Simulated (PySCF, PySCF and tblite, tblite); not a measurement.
**C5H13NSi: a path driven as pyramidal inversion, and NMR exchange**

Aim: the barrier and rate of pyramidal inversion in C5H13NSi (`CN1CC[SiH2]CC1`), and what it does to NMR lines.

Computed with tblite 0.8.0 (tight binding) and PySCF 2.14.0 (DFT, with response routines of our own); each step states its level. Atoms count from 0 throughout.

### Step 1. The molecule as given

20 atoms, charge 0, multiplicity 1; geometry from: force field or distance geometry start.

Bonds of the start (Å): C0–H7 1.09, C0–H8 1.10, C0–H9 1.10, C0–N1 1.45, C2–C3 1.54, C2–H10 1.11, C2–H11 1.09, C3–H12 1.08, C3–H13 1.09, C3–Si4 1.88, C5–C6 1.53, C5–H16 1.10, C5–H17 1.09, C6–H18 1.10, C6–H19 1.11, N1–C2 1.47, N1–C6 1.48, Si4–C5 1.88, Si4–H14 1.49, Si4–H15 1.49.

### Step 2. GFN2-xTB relaxation, start minimum

What the job is given:

```
{"job": {"xc": "GFN2-xTB", "basis": "xTB", "kind": "relax"}, "charge": 0, "multiplicity": 1}
C     -1.739300    -0.876700    -0.623200
N     -0.981100    -0.618800     0.580700
C     -0.859600     0.801800     0.928500
C     -0.040900     1.673100    -0.048900
Si     1.682700     0.970500    -0.300500
C      1.354700    -0.875000    -0.409000
C      0.311700    -1.332200     0.613000
H     -1.265500    -0.476400    -1.521700
H     -2.739100    -0.427900    -0.540200
H     -1.907900    -1.950700    -0.756700
H     -1.880100     1.231100     0.998300
H     -0.454800     0.886900     1.939700
H     -0.555400     1.735600    -0.997600
H      0.038100     2.685400     0.348400
H      2.304000     1.503600    -1.549300
H      2.543300     1.279800     0.875100
H      2.297100    -1.415200    -0.237100
H      1.023300    -1.128900    -1.419500
H      0.129400    -2.405700     0.481200
H      0.734200    -1.249700     1.635600
```

Run with:

```
> OMP_NUM_THREADS=1 python ens_run.py task.json out
```

The driver reads the study from task.json and runs its stages one after another.

Log:

```text
step      E/eV     max force
  0    -598.02855    0.841
  1    -598.06760    0.321
  2    -598.08450    0.274
  3    -598.10335    0.432
  4    -598.11954    0.496
  5    -598.12993    0.268
  6    -598.13339    0.110
  7    -598.13480    0.070
  8    -598.13566    0.070
  9    -598.13631    0.057
 10    -598.13684    0.047
 11    -598.13729    0.057
 12    -598.13766    0.064
 13    -598.13792    0.038
 14    -598.13811    0.029
 15    -598.13828    0.029
 16    -598.13846    0.038
 17    -598.13863    0.030
 18    -598.13879    0.028
 19    -598.13894    0.024
 20    -598.13908    0.029
 21    -598.13921    0.028
 22    -598.13932    0.024
 23    -598.13937    0.017
 24    -598.13940    0.012
 25    -598.13942    0.012
 26    -598.13945    0.014
 27    -598.13949    0.017
 28    -598.13952    0.011
 29    -598.13953    0.009
 30    -598.13955    0.009
 31    -598.13957    0.015
 32    -598.13960    0.017
 33    -598.13963    0.011
 34    -598.13966    0.012
 35    -598.13967    0.010
 36    -598.13969    0.009
 37    -598.13970    0.006
 38    -598.13971    0.005
 39    -598.13972    0.005
 40    -598.13972    0.006
 41    -598.13973    0.007
 42    -598.13974    0.007
 43    -598.13975    0.005
 44    -598.13975    0.005
 45    -598.13976    0.006
 46    -598.13977    0.007
 47    -598.13978    0.007
 48    -598.13979    0.006
 49    -598.13980    0.007
 50    -598.13980    0.007
 51    -598.13981    0.005
 52    -598.13981    0.005
 53    -598.13982    0.004
 54    -598.13982    0.007
 55    -598.13983    0.010
 56    -598.13984    0.008
 57    -598.13985    0.006
 58    -598.13986    0.007
 59    -598.13986    0.007
 60    -598.13987    0.009
 61    -598.13988    0.007
 62    -598.13989    0.006
 63    -598.13990    0.006
 64    -598.13990    0.006
 65    -598.13991    0.006
 66    -598.13991    0.004
 67    -598.13992    0.004
 68    -598.13992    0.005
 69    -598.13992    0.005
 70    -598.13993    0.003
 71    -598.13993    0.003
```

Relaxing gained 0.111 eV and moved the atoms by 0.05 Å on average (rms).

### Step 3. Relaxed scan, inversion

What the job is given:

```
{"job": {"xc": "GFN2-xTB", "basis": "xTB", "coordinate": [["t", [6, 0, 2, 1], 0.3333333333333333], ["t", [0, 2, 6, 1], 0.3333333333333333], ["t", [2, 6, 0, 1], 0.3333333333333333]], "kind": "drive"}, "charge": 0, "multiplicity": 1}
C     -1.709193    -0.850152    -0.641858
N     -0.952122    -0.606056     0.564689
C     -0.857593     0.791649     0.925846
C     -0.062323     1.688230    -0.038422
Si     1.676145     0.971019    -0.314991
C      1.367389    -0.902098    -0.411042
C      0.306215    -1.317481     0.622176
H     -1.241975    -0.460187    -1.556910
H     -2.691663    -0.389748    -0.536018
H     -1.843526    -1.925794    -0.757671
H     -1.881824     1.169082     1.021389
H     -0.395579     0.835969     1.917153
H     -0.604107     1.767453    -0.982139
H     -0.021467     2.693679     0.380136
H      2.282559     1.483510    -1.548936
H      2.528909     1.275731     0.842032
H      2.277029    -1.470904    -0.219099
H      1.027639    -1.188668    -1.407436
H      0.078779    -2.383422     0.509787
H      0.711560    -1.171134     1.628279
```

Log:

```text
point  coordinate     E/eV
  0    -21.700     -598.11003
  1    -15.200     -598.03855
  2     -8.300     -597.95616
  3     -0.800     -597.89287
  4      6.700     -597.86602
  5     14.200     -597.88859
  6     21.100     -597.92219
  7     28.100     -598.03660
```

The highest point is number 4, 5.6 kcal/mol above the first.

### Step 4. Nudged elastic band, leg 1

Changed since step 3:

```diff
@@ -1,2 +1,2 @@
-{"job": {"xc": "GFN2-xTB", "basis": "xTB", "coordinate": [["t", [6, 0, 2, 1], 0.3333333333333333], ["t", [0, 2, 6, 1], 0.3333333333333333], ["t", [2, 6, 0, 1], 0.3333333333333333]], "kind": "drive"}, "charge": 0, "multiplicity": 1}
+{"job": {"xc": "GFN2-xTB", "basis": "xTB", "kind": "neb"}, "charge": 0, "multiplicity": 1}
 C     -1.709193    -0.850152    -0.641858
```

Log:

```text
image   E - E0 / eV
  0       0.0000
  1       0.0871
  2       0.2679
  3       0.2209
  4       0.1771
  5       0.0987
  6       0.0468
```

The highest point is number 2, 6.2 kcal/mol above the first.

### Step 5. Saddle search, leg 1

What the job is given:

```
{"job": {"xc": "GFN2-xTB", "basis": "xTB", "kind": "saddle"}, "charge": 0, "multiplicity": 1}
C     -2.002818    -1.034546    -0.484732
N     -0.850580    -0.493148     0.168336
C     -0.853262     0.828855     0.718339
C      0.083790     1.794802    -0.024921
Si     1.818991     1.032015    -0.196712
C      1.536906    -0.838060    -0.403654
C      0.315352    -1.286924     0.413599
H     -2.003982    -0.867070    -1.573637
H     -2.910526    -0.585339    -0.074302
H     -2.059674    -2.111942    -0.312310
H     -1.876643     1.215769     0.699896
H     -0.536137     0.777980     1.773419
H     -0.333241     2.002377    -1.010917
H      0.115546     2.744007     0.511420
H      2.520661     1.582429    -1.363883
H      2.602748     1.285257     1.021710
H      2.407461    -1.410070    -0.080710
H      1.368747    -1.079286    -1.453744
H      0.083234    -2.332083     0.188624
H      0.573426    -1.225023     1.484180
```

Log:

```text
step      E/eV     max force
  0    -597.87204   0.0449
  1    -597.87216   0.1030
  2    -597.87043   0.0286
  3    -597.87144   0.0474
  4    -597.87368   0.0629
  5    -597.87544   0.1071
  6    -597.87772   0.0629
  7    -597.87905   0.1674
  8    -597.87883   0.0282
  9    -597.88003   0.0592
 10    -597.87937   0.0100
 11    -597.88010   0.0138
 12    -597.88080   0.0220
 13    -597.88151   0.0229
 14    -597.88221   0.0225
 15    -597.88289   0.0225
 16    -597.88379   0.0221
 17    -597.88483   0.0556
 18    -597.88428   0.0124
 19    -597.88489   0.0196
 20    -597.88546   0.0233
 21    -597.88599   0.0155
 22    -597.88659   0.0334
 23    -597.88709   0.0422
 24    -597.88749   0.0418
 25    -597.88777   0.0424
 26    -597.88803   0.0217
 27    -597.88809   0.0151
 28    -597.88813   0.0088
 29    -597.88814   0.0033
lowest wavenumbers (cm-1): -225.3 75.8 107.1 161.2 248.0 345.2
```

Point group C1; 1 imaginary mode, 225i cm⁻¹, carried by N1, C0, H7, H8. Steps downhill from it reached both ends.

### Step 6. Shieldings, start: CAM-B3LYP/pcSseg-1

What the job is given:

```
{"job": {"kind": "nmr", "xc": "CAM-B3LYP", "basis": "pcSseg-1", "pop": false}, "charge": 0, "multiplicity": 1}
C     -1.709193    -0.850152    -0.641858
N     -0.952122    -0.606056     0.564689
C     -0.857593     0.791649     0.925846
C     -0.062323     1.688230    -0.038422
Si     1.676145     0.971019    -0.314991
C      1.367389    -0.902098    -0.411042
C      0.306215    -1.317481     0.622176
H     -1.241975    -0.460187    -1.556910
H     -2.691663    -0.389748    -0.536018
H     -1.843526    -1.925794    -0.757671
H     -1.881824     1.169082     1.021389
H     -0.395579     0.835969     1.917153
H     -0.604107     1.767453    -0.982139
H     -0.021467     2.693679     0.380136
H      2.282559     1.483510    -1.548936
H      2.528909     1.275731     0.842032
H      2.277029    -1.470904    -0.219099
H      1.027639    -1.188668    -1.407436
H      0.078779    -2.383422     0.509787
H      0.711560    -1.171134     1.628279
```

Log:

```text
coarse grid: 16176 points
cycle   1  E = -542.3218952584  dE =  8.656e-01  |g| = 3.721e-01  |ddm| = 3.833e+00
cycle   2  E = -542.3372880376  dE = -1.539e-02  |g| = 2.997e-01  |ddm| = 6.083e-01
cycle   3  E = -542.3582407760  dE = -2.095e-02  |g| = 5.189e-02  |ddm| = 3.009e-01
cycle   4  E = -542.3587959798  dE = -5.552e-04  |g| = 1.709e-02  |ddm| = 5.461e-02
cycle   5  E = -542.3588518006  dE = -5.582e-05  |g| = 6.217e-03  |ddm| = 2.125e-02
cycle   6  E = -542.3588598107  dE = -8.010e-06  |g| = 9.943e-04  |ddm| = 6.136e-03
final grid: 148800 points
cycle   7  E = -542.4139972894  dE = -3.483e-05  |g| = 4.950e-03  |ddm| = 1.815e-02
cycle   8  E = -542.4139978561  dE = -5.667e-07  |g| = 4.794e-03  |ddm| = 8.252e-03
cycle   9  E = -542.4140034576  dE = -5.601e-06  |g| = 2.661e-04  |ddm| = 3.934e-03
cycle  10  E = -542.4140034721  dE = -1.451e-08  |g| = 1.149e-04  |ddm| = 3.763e-04
cycle  11  E = -542.4140034749  dE = -2.838e-09  |g| = 3.358e-05  |ddm| = 1.247e-04
cycle  12  E = -542.4140034752  dE = -2.724e-10  |g| = 7.261e-06  |ddm| = 4.514e-05
converged SCF energy = -542.4140034752

GIAO shielding tensors (ppm)
atom      isotropic    diamagn.    paramagn.     s11        s22        s33       span
  0 C      145.556     246.476    -100.920    120.000    134.133    182.535     62.535
  1 N      230.782     325.368     -94.586    189.415    249.389    253.542     64.127
  2 C      130.539     244.744    -114.205    112.347    114.417    164.854     52.508
  3 C      183.027     252.703     -69.676    173.455    185.284    190.341     16.886
  4 Si     393.938     879.436    -485.498    376.082    388.928    416.804     40.722
  5 C      183.026     252.703     -69.677    173.447    185.290    190.342     16.895
  6 C      130.551     244.739    -114.189    112.353    114.414    164.886     52.533
  7 H       28.886      32.099      -3.213     24.842     28.117     33.698      8.856
  8 H       29.418      30.302      -0.884     25.447     26.599     36.208     10.761
  9 H       29.418      30.303      -0.885     25.448     26.600     36.205     10.757
 10 H       28.512      30.924      -2.413     22.847     28.114     34.574     11.726
 11 H       28.723      31.454      -2.732     23.994     28.240     33.933      9.939
 12 H       30.612      32.143      -1.531     26.351     29.695     35.790      9.438
 13 H       31.640      30.242       1.398     27.234     28.385     39.303     12.069
 14 H       27.638      28.680      -1.042     24.483     24.940     33.492      9.009
 15 H       27.670      29.301      -1.631     24.425     25.593     32.993      8.568
 16 H       31.640      30.243       1.397     27.233     28.384     39.303     12.070
 17 H       30.614      32.145      -1.531     26.354     29.696     35.792      9.438
 18 H       28.513      30.926      -2.413     22.849     28.116     34.575     11.726
 19 H       28.724      31.456      -2.732     23.994     28.243     33.936      9.942
```

Wall time 37 s (1 thread of Arm Neoverse V1, shared host); peak memory 0.98 GiB.

In short: HOMO -7.21 eV, LUMO 1.97 eV; dipole 0.53 D.

### Step 7. Shieldings, saddle of leg 1: CAM-B3LYP/pcSseg-1

What the job is given:

```
{"job": {"kind": "nmr", "xc": "CAM-B3LYP", "basis": "pcSseg-1", "pop": false}, "charge": 0, "multiplicity": 1}
C     -2.008305    -1.018029    -0.446838
N     -0.844597    -0.487233     0.193506
C     -0.846827     0.861489     0.677903
C      0.093875     1.768928    -0.130890
Si     1.836280     1.006678    -0.160650
C      1.522200    -0.855727    -0.385745
C      0.314707    -1.280155     0.467313
H     -2.346442    -0.359691    -1.255376
H     -2.849003    -1.150977     0.253897
H     -1.775848    -1.988226    -0.882178
H     -1.870265     1.244665     0.633289
H     -0.532259     0.877143     1.733997
H     -0.297795     1.857460    -1.145230
H      0.092029     2.770437     0.299135
H      2.649423     1.555185    -1.252757
H      2.507353     1.247293     1.126121
H      2.390505    -1.453344    -0.108290
H      1.302644    -1.078528    -1.430888
H      0.076871    -2.331384     0.281805
H      0.585455    -1.185986     1.531875
```

Log:

```text
coarse grid: 16176 points
cycle   1  E = -542.3163502224  dE =  8.906e-01  |g| = 3.725e-01  |ddm| = 3.848e+00
cycle   2  E = -542.3268200347  dE = -1.047e-02  |g| = 3.345e-01  |ddm| = 6.112e-01
cycle   3  E = -542.3528527761  dE = -2.603e-02  |g| = 4.392e-02  |ddm| = 3.489e-01
cycle   4  E = -542.3532108664  dE = -3.581e-04  |g| = 2.290e-02  |ddm| = 5.741e-02
cycle   5  E = -542.3533172936  dE = -1.064e-04  |g| = 3.751e-03  |ddm| = 2.234e-02
cycle   6  E = -542.3533201830  dE = -2.889e-06  |g| = 9.153e-04  |ddm| = 4.428e-03
final grid: 148800 points
cycle   7  E = -542.4075082506  dE = -3.112e-05  |g| = 4.458e-03  |ddm| = 1.676e-02
cycle   8  E = -542.4075086865  dE = -4.359e-07  |g| = 4.304e-03  |ddm| = 8.416e-03
cycle   9  E = -542.4075133350  dE = -4.649e-06  |g| = 3.082e-04  |ddm| = 4.178e-03
cycle  10  E = -542.4075133510  dE = -1.606e-08  |g| = 1.614e-04  |ddm| = 3.947e-04
cycle  11  E = -542.4075133561  dE = -5.081e-09  |g| = 3.556e-05  |ddm| = 1.413e-04
cycle  12  E = -542.4075133564  dE = -2.489e-10  |g| = 8.704e-06  |ddm| = 4.251e-05
converged SCF energy = -542.4075133564

GIAO shielding tensors (ppm)
atom      isotropic    diamagn.    paramagn.     s11        s22        s33       span
  0 C      141.264     241.809    -100.544    108.915    128.669    186.208     77.293
  1 N      246.596     332.856     -86.260    187.266    251.405    301.117    113.851
  2 C      132.616     244.398    -111.782    113.270    117.452    167.126     53.856
  3 C      175.213     250.843     -75.630    151.333    186.078    188.228     36.896
  4 Si     390.695     879.328    -488.633    373.903    383.000    415.180     41.277
  5 C      172.820     250.996     -78.176    147.953    183.976    186.531     38.578
  6 C      129.029     244.068    -115.039    106.805    113.699    166.583     59.778
  7 H       28.700      30.314      -1.614     23.463     26.921     35.715     12.253
  8 H       28.630      28.549       0.081     23.330     26.184     36.377     13.046
  9 H       29.330      30.249      -0.919     25.177     27.297     35.517     10.341
 10 H       28.681      31.300      -2.618     23.469     28.625     33.950     10.481
 11 H       28.872      31.320      -2.448     24.131     28.718     33.768      9.637
 12 H       30.830      31.839      -1.009     26.991     29.180     36.319      9.328
 13 H       31.471      29.964       1.506     27.006     28.212     39.194     12.188
 14 H       27.637      28.544      -0.907     24.465     24.932     33.513      9.048
 15 H       27.726      29.221      -1.495     24.648     25.617     32.913      8.265
 16 H       31.453      30.049       1.404     27.115     28.219     39.025     11.910
 17 H       30.967      31.934      -0.967     27.377     29.267     36.257      8.880
 18 H       28.625      31.413      -2.787     23.314     28.805     33.758     10.443
 19 H       28.754      31.245      -2.491     23.920     28.666     33.678      9.758
```

It took 37 s on 1 thread of Arm Neoverse V1, shared host; peak memory 1 GiB.

Key values: HOMO -6.72 eV, LUMO 2.02 eV; dipole 0.84 D.

### Step 8. Shieldings, end: CAM-B3LYP/pcSseg-1

What the job is given:

```
{"job": {"kind": "nmr", "xc": "CAM-B3LYP", "basis": "pcSseg-1", "pop": false}, "charge": 0, "multiplicity": 1}
C     -2.090248    -1.154528    -0.120917
N     -0.840430    -0.445743    -0.300322
C     -0.891236     0.870719     0.314033
C      0.187499     1.804526    -0.229943
Si     1.907620     1.060924     0.066447
C      1.612695    -0.753531    -0.402787
C      0.283526    -1.237340     0.172071
H     -2.901953    -0.564766    -0.545540
H     -2.321670    -1.356668     0.937856
H     -2.043657    -2.104775    -0.651823
H     -1.875317     1.297869     0.096685
H     -0.797795     0.798895     1.414710
H      0.016287     1.938991    -1.298317
H      0.071839     2.782108     0.237994
H      2.935637     1.688530    -0.768535
H      2.280982     1.174365     1.484831
H      2.407225    -1.408961    -0.046287
H      1.573975    -0.858234    -1.487380
H      0.113827    -2.271717    -0.143174
H      0.335036    -1.233220     1.277790
```

Log:

```text
coarse grid: 16176 points
cycle   1  E = -542.3249498995  dE =  8.650e-01  |g| = 3.742e-01  |ddm| = 3.836e+00
cycle   2  E = -542.3374043355  dE = -1.245e-02  |g| = 3.218e-01  |ddm| = 6.176e-01
cycle   3  E = -542.3616707391  dE = -2.427e-02  |g| = 5.085e-02  |ddm| = 3.294e-01
cycle   4  E = -542.3621659043  dE = -4.952e-04  |g| = 2.322e-02  |ddm| = 5.838e-02
cycle   5  E = -542.3622735807  dE = -1.077e-04  |g| = 4.705e-03  |ddm| = 2.186e-02
cycle   6  E = -542.3622782110  dE = -4.630e-06  |g| = 1.227e-03  |ddm| = 5.240e-03
final grid: 148800 points
cycle   7  E = -542.4167302825  dE = -3.491e-05  |g| = 4.659e-03  |ddm| = 1.992e-02
cycle   8  E = -542.4167307937  dE = -5.111e-07  |g| = 4.490e-03  |ddm| = 8.188e-03
cycle   9  E = -542.4167358167  dE = -5.023e-06  |g| = 3.008e-04  |ddm| = 3.952e-03
cycle  10  E = -542.4167358338  dE = -1.706e-08  |g| = 1.549e-04  |ddm| = 4.275e-04
cycle  11  E = -542.4167358389  dE = -5.087e-09  |g| = 3.518e-05  |ddm| = 1.506e-04
cycle  12  E = -542.4167358391  dE = -2.512e-10  |g| = 9.681e-06  |ddm| = 4.401e-05
converged SCF energy = -542.4167358391

GIAO shielding tensors (ppm)
atom      isotropic    diamagn.    paramagn.     s11        s22        s33       span
  0 C      134.128     244.295    -110.167    100.612    118.341    183.431     82.819
  1 N      206.973     324.280    -117.307    190.585    207.389    222.945     32.361
  2 C      125.612     247.420    -121.807    100.962    110.610    165.265     64.302
  3 C      173.180     249.578     -76.398    153.148    179.999    186.392     33.243
  4 Si     392.961     879.272    -486.311    369.495    394.766    414.622     45.127
  5 C      173.165     249.591     -76.426    153.105    180.016    186.373     33.268
  6 C      125.628     247.430    -121.802    100.959    110.688    165.237     64.278
  7 H       29.328      30.051      -0.723     24.955     26.834     36.194     11.239
  8 H       29.638      29.593       0.045     26.342     26.624     35.948      9.606
  9 H       29.324      30.051      -0.727     24.948     26.831     36.193     11.245
 10 H       28.801      32.262      -3.461     23.191     29.427     33.786     10.595
 11 H       29.729      32.454      -2.725     25.968     29.536     33.682      7.713
 12 H       30.710      31.035      -0.324     26.893     28.502     36.736      9.843
 13 H       31.130      29.549       1.581     26.456     28.221     38.713     12.257
 14 H       27.767      28.403      -0.636     24.756     24.806     33.738      8.982
 15 H       27.839      29.130      -1.291     24.990     25.357     33.168      8.178
 16 H       31.129      29.558       1.571     26.453     28.224     38.711     12.259
 17 H       30.711      31.045      -0.334     26.898     28.505     36.731      9.833
 18 H       28.803      32.269      -3.466     23.193     29.427     33.789     10.596
 19 H       29.732      32.460      -2.728     25.977     29.536     33.683      7.706
```

It took 37 s on 1 thread of Arm Neoverse V1, shared host; peak memory 1 GiB.

Key values: HOMO -7.57 eV, LUMO 2.15 eV; dipole 0.72 D.

[end of part 1 of 2]
